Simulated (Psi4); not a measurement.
# SnH3OF (SMILES [OH][SnH2][F]): wB97M-V/def2-TZVPD (density fitting, core potential, sweep point 3)

What is the vertical electron affinity of SnH3OF at wB97M-V/def2-TZVPD (density fitting, core potential, sweep point 3)? 

The calculation is run with Psi4 1.11.

4 further runs of the same task are left out: 4 set aside as unsound or not needed.

### Step 1. The molecule

SnH3OF has 6 atoms, charge 0, and is taken as a singlet. As SMILES, `[OH][SnH2][F]`. The coordinates come from a PBE0-D4/def2-TZVP relaxation. This is one conformer, not always the lowest.

Bond lengths: O1–Sn2 1.948 Å, Sn2–F3 1.922 Å, O1–H4 0.960 Å, Sn2–H5 1.701 Å, Sn2–H6 1.692 Å. Angles: O1–Sn2–F3 105.3°, O1–Sn2–H5 111.8°, O1–Sn2–H6 106.0°, F3–Sn2–H5 104.3°, F3–Sn2–H6 107.5°, Sn2–O1–H4 114.0°, H5–Sn2–H6 120.8°.

### Step 2. The energy at wB97M-V/def2-TZVPD (density fitting, core potential, sweep point 3)

job.py reads:

```python
import psi4

psi4.set_memory('1600 MB')
psi4.set_num_threads(1)
psi4.set_output_file('run.log', False)

m = psi4.geometry("""
0 1
O     -2.67282863    -0.62927880    -0.80313360
Sn     0.57126421     0.48358092     0.53611530
F      2.66281308    -2.48517883     0.57088626
H     -2.58627917    -1.29578520    -2.48820239
H      2.07132881     2.48895828    -1.47795480
H      0.03307021     1.31657219     3.57517286
units bohr
symmetry c1
""")

options = {'basis': 'def2-TZVPD', 'puream': True, 'scf_type': 'df', 'dft_radial_points': 35, 'dft_spherical_points': 110}
psi4.set_options(options)

e_tot, wfn = psi4.energy("wb97m-v", molecule=m, return_wfn=True)
print(f'wb97m-v energy: {e_tot:.10f} Eh')
```

Command:

```console
python job.py
```

run.log:

```text
urer,

    h
    h
    h

    -----------------------------------------------------------------------

    Memory:     1.5 GiB
    Threads:    1
                ecpint, einsums, f̶o̶r̶t̶e̶, gauxc, gcp, g̶d̶m̶a̶, geometric, g̶p̶u̶_̶d̶f̶c̶c̶,
                i̶n̶t̶e̶g̶r̶a̶t̶o̶r̶x̶x̶, i̶p̶i̶, libefp, m̶d̶i̶, m̶p̶2̶d̶, m̶r̶c̶c̶, ooo,
                o̶p̶e̶n̶f̶e̶r̶m̶i̶o̶n̶p̶s̶i̶4̶, pcmsolver, p̶s̶i̶4̶f̶o̶c̶k̶c̶i̶, p̶s̶i̶x̶a̶s̶,
                p̶y̶e̶i̶n̶s̶u̶m̶s̶, r̶e̶s̶p̶, s̶i̶m̶i̶n̶t̶, s̶n̶s̶m̶p̶2̶,
                v̶2̶r̶d̶m̶_̶c̶a̶s̶s̶c̶f̶

   => Loading Basis Set <=

    Name: DEF2-TZVPD
    Role: ORBITAL
    Keyword: BASIS

    !!!  WARNING: ECP capability is in beta. Please check occupations closely.  !!!

         ---------------------------------------------------------
                                   SCF
                              RKS Reference
                        1 Threads,   1525 MiB Core
         ---------------------------------------------------------

  ==> Geometry <==

    Molecular point group: c1
    Full point group: C1

    Geometry (in Bohr), charge = 0, multiplicity = 1:

       Center              X                  Y                   Z               Mass
    ------------   -----------------  -----------------  -----------------  -----------------
         O           -3.153123711417    -0.649745692347    -1.195025880991    15.994914619570
         SN           0.090969128583     0.463114027653     0.144223019009   119.902201630000
         F            2.182517998583    -2.505645722347     0.178993979009    18.998403162730
         H           -3.066574251417    -1.316252092347    -2.880094670991     1.007825032230
         H            1.591033728583     2.468491387653    -1.869847080991     1.007825032230
         H           -0.447224871417     1.296105297653     3.183280579009     1.007825032230

  Running in c1 symmetry.

  Rotational constants: A =      0.35940  B =      0.18687  C =      0.13243 [cm^-1]
  Rotational constants: A =  10774.39356  B =   5602.13539  C =   3970.25676 [MHz]
  Nuclear repulsion =  145.590402903638193

  Charge       = 0
  Multiplicity = 1
  Electrons    = 42
  Nalpha       = 21
  Nbeta        = 21

  ==> Algorithm <==

  SCF Algorithm Type is DF.
  DIIS enabled.
  MOM disabled.
  Fractional occupation disabled.
  Guess Type is SAD.
  Energy threshold   = 1.00e-06
  Density threshold  = 1.00e-06
  Integral threshold = 1.00e-12

  ==> Primary Basis <==

  Basis Set: DEF2-TZVPD
    Blend: DEF2-TZVPD
    Number of shells: 61
    Number of basis functions: 163
    Number of Cartesian functions: 185
    Spherical Harmonics?: true
    Max angular momentum: 3

  Core potential: DEF2-TZVPD
    Number of shells: 4
    Number of ECP primitives: 18
    Number of ECP core electrons: 28
    Max angular momentum: 3

  ==> DFT Potential <==

   => LibXC <=

    Version 7.1.2

   => Composite Functional: WB97M-V <=

    wB97M-V Hyb-GGA Exchange-Correlation Functional

    Deriv               =              1
    GGA                 =           TRUE
    Meta                =           TRUE

    Exchange Hybrid     =           TRUE
    MP2 Hybrid          =          FALSE

   => Exchange-Correlation Functionals <=

    1.0000   wB97M-V exchange-correlation functional

   => Exact (HF) Exchange <=

    0.8500            HF,LR [omega = 0.3000]
    0.1500               HF

   => LibXC Density Thresholds  <==

    XC_HYB_MGGA_XC_WB97M_V:  1.00E-13

   => VV10 Non-Local Parameters <=

    VV10 B              =     6.0000E+00
    VV10 C              =     1.0000E-02

   => Molecular Quadrature <=

    Radial Scheme          =       TREUTLER
    Pruning Scheme         =           NONE
    Nuclear Scheme         =       TREUTLER

    Blocking Scheme        =         OCTREE
    BS radius alpha        =              1
    Pruning alpha          =              1
    Radial Points          =             35
    Spherical Points       =            110
    Total Points           =          22745
    Total Blocks           =            227
    Max Points             =            253
    Max Functions          =            161
    Weights Tolerance      =       1.00E-15

   => Loading Basis Set <=

    Name: (DEF2-TZVPD AUX)
    Role: JKFIT
    Keyword: DF_BASIS_SCF

  ==> Integral Setup <==

  DFHelper Memory: AOs need 0.258 GiB; user supplied 0.896 GiB.
  SCF_SUBTYPE=INCORE selected. In-core MEM_DF algorithm will be used.
  Using in-core AOs.

  ==> MemDFJK: Density-Fitted J/K Matrices <==

    J tasked:                   Yes
    K tasked:                   Yes
    wK tasked:                  Yes
    Omega:                3.000E-01
    Memory [MiB]:               917
    Algorithm:                 Core
    Schwarz Cutoff:           1E-12
    Mask sparsity (%):       1.3625
    Fitting Condition:        1E-10

   => Auxiliary Basis Set <=

  Basis Set: (DEF2-TZVPD AUX)
    Blend: DEF2-UNIVERSAL-JKFIT
    Number of shells: 114
    Number of basis functions: 426
    Number of Cartesian functions: 555
    Spherical Harmonics?: true
    Max angular momentum: 5

  Cached 100.0% of DFT collocation blocks in 0.222 [GiB].

  Minimum eigenvalue in the overlap matrix is 3.5360492026E-04.
  Reciprocal condition number of the overlap matrix is 4.5390674886E-05.
    Using symmetric orthogonalization.

  ==> Pre-Iterations <==

  SCF Guess: Superposition of Atomic Densities via on-the-fly atomic UHF (no occupation information).

   -------------------------
    Irrep   Nso     Nmo
   -------------------------
     A        163     163
   -------------------------
    Total     163     163
   -------------------------

  ==> Iterations <==

                           Total Energy        Delta E     RMS |[F,P]|

   @DF-RKS iter SAD:  -389.19739753699088   -3.89197e+02   0.00000e+00
   @DF-RKS iter   1:  -390.90294558730557   -1.70555e+00   5.52618e-03 DIIS/ADIIS
   @DF-RKS iter   2:  -390.82767930033469    7.52663e-02   6.44633e-03 DIIS/ADIIS
   @DF-RKS iter   3:  -391.18470421149590   -3.57025e-01   7.39724e-04 DIIS/ADIIS
   @DF-RKS iter   4:  -391.18915975832238   -4.45555e-03   1.47098e-04 DIIS/ADIIS
   @DF-RKS iter   5:  -391.18933830094710   -1.78543e-04   5.77825e-05 DIIS
   @DF-RKS iter   6:  -391.18936446957832   -2.61686e-05   2.61290e-05 DIIS
   @DF-RKS iter   7:  -391.18937202644565   -7.55687e-06   3.73509e-06 DIIS
   @DF-RKS iter   8:  -391.18937247520802   -4.48762e-07   1.21222e-06 DIIS
   @DF-RKS iter   9:  -391.18937253423275   -5.90247e-08   3.31140e-07 DIIS
  Energy and wave function converged.

  ==> Post-Iterations <==

   Electrons on quadrature grid:
      Ntotal   =   42.0012096600 ; deviation = 1.210e-03

    Orbital Energies [Eh]
    ---------------------

    Doubly Occupied:

       1A    -24.852832     2A    -19.335942     3A     -5.287462
       4A     -3.619707     5A     -3.617928     6A     -3.616623
       7A     -1.275756     8A     -1.196287     9A     -1.178344
      10A     -1.175539    11A     -1.174572    12A     -1.161535
      13A     -1.089566    14A     -0.662074    15A     -0.573324
      16A     -0.511567    17A     -0.508966    18A     -0.494109
      19A     -0.453893    20A     -0.440594    21A     -0.420148

    Virtual:

      22A      0.019728    23A      0.029477    24A      0.033261
      25A      0.051636    26A      0.079426    27A      0.085466
      28A      0.090967    29A      0.093093    30A      0.108989
      31A      0.120327    32A      0.133641    33A      0.147679
      34A      0.152672    35A      0.162507    36A      0.180311
      37A      0.190708    38A      0.208732    39A      0.212829
      40A      0.216320    41A      0.227396    42A      0.262172
      43A      0.268133    44A      0.286552    45A      0.296049
      46A      0.310205    47A      0.327077    48A      0.337116
      49A      0.348412    50A      0.358177    51A      0.368093
      52A      0.391926    53A      0.422281    54A      0.430271
      55A      0.435640    56A      0.452823    57A      0.463223
      58A      0.477582    59A      0.507858    60A      0.552919
      61A      0.575725    62A      0.593790    63A      0.606092
      64A      0.621070    65A      0.683489    66A      0.692152
      67A      0.695675    68A      0.732829    69A      0.755247
      70A      0.764416    71A      0.806094    72A      0.816353
      73A      0.848285    74A      0.863295    75A      0.887564
      76A      0.919901    77A      0.944147    78A      0.980456
      79A      1.043048    80A      1.056064    81A      1.064440
      82A      1.068547    83A      1.094847    84A      1.124227
      85A      1.152520    86A      1.188324    87A      1.206458
      88A      1.222082    89A      1.269642    90A      1.301766
      91A      1.308322    92A      1.361511    93A      1.377667
      94A      1.562172    95A      1.683871    96A      1.746494
      97A      1.772548    98A      1.818194    99A      1.846412
     100A      1.871991   101A      1.907835   102A      1.957004
     103A      2.134688   104A      2.213472   105A      2.239876
     106A      2.331024   107A      2.354168   108A      2.387261
     109A      2.389187   110A      2.416193   111A      2.436828
     112A      2.499034   113A      2.514646   114A      2.547563
     115A      2.568828   116A      2.588852   117A      2.613263
     118A      2.648146   119A      2.696033   120A      2.817562
     121A      2.846026   122A      2.910807   123A      2.947242
     124A      2.983886   125A      3.140820   126A      3.446337
     127A      3.571284   128A      3.597199   129A      3.861800
     130A      3.951174   131A      4.037671   132A      4.318309
     133A      5.242872   134A      5.275183   135A      5.340484
     136A      5.406126   137A      5.539700   138A      5.562197
     139A      6.333296   140A      6.577190   141A      6.608058
     142A      6.625252   143A      6.878718   144A      7.025691
     145A      7.039474   146A      7.041859   147A      7.048182
     148A      7.084374   149A      7.097886   150A      7.142222
     151A      7.179944   152A      8.637169   153A      8.637845
     154A      8.693750   155A      8.708784   156A      8.916080
     157A     36.983857   158A     37.276398   159A     37.309891
     160A     37.317050   161A     44.138048   162A     57.606848
     163A    113.775382

    Final Occupation by Irrep:
              A
    DOCC [    21 ]
    NA   [    21 ]
    NB   [    21 ]

  @DF-RKS Final Energy:  -391.18937253423275

   => Energetics <=

    Nuclear Repulsion Energy =            145.5904029036381928
    One-Electron Energy =                -911.6925570648185158
    Two-Electron Energy =                 401.9509345397624429
    DFT Exchange-Correlation Energy =     -27.2037601482991285
    Empirical Dispersion Energy =           0.0000000000000000
    VV10 Nonlocal Energy =                  0.1656072354842636
    Total Energy =                       -391.1893725342327457

Computation Completed

Properties will be evaluated at   0.000000,   0.000000,   0.000000 [a0]

Properties computed using the SCF density matrix

 Multipole Moments:

 ------------------------------------------------------------------------------------
     Multipole            Electronic (a.u.)      Nuclear  (a.u.)        Total (a.u.)
 ------------------------------------------------------------------------------------

 L = 1.  Multiply by 2.5417464519 to convert [e a0] to [Debye]
 Dipole X            :          5.5062889           -5.5037723            0.0025166
 Dipole Y            :         16.0413583          -15.1119238            0.9294345
 Dipole Z            :          6.1128156           -6.3430160           -0.2302004
 Magnitude           :                                                    0.9575213

 ------------------------------------------------------------------------------------

	total time  =         52 seconds =       0.87 minutes
```

The script printed:

```text
wb97m-v energy: -391.1893725342 Eh
```

It took 53 s on 1 thread of Intel Xeon Platinum 8488C (Sapphire Rapids), shared host; peak memory 0.7 GiB.

(Part 1 of 2 ends here.)
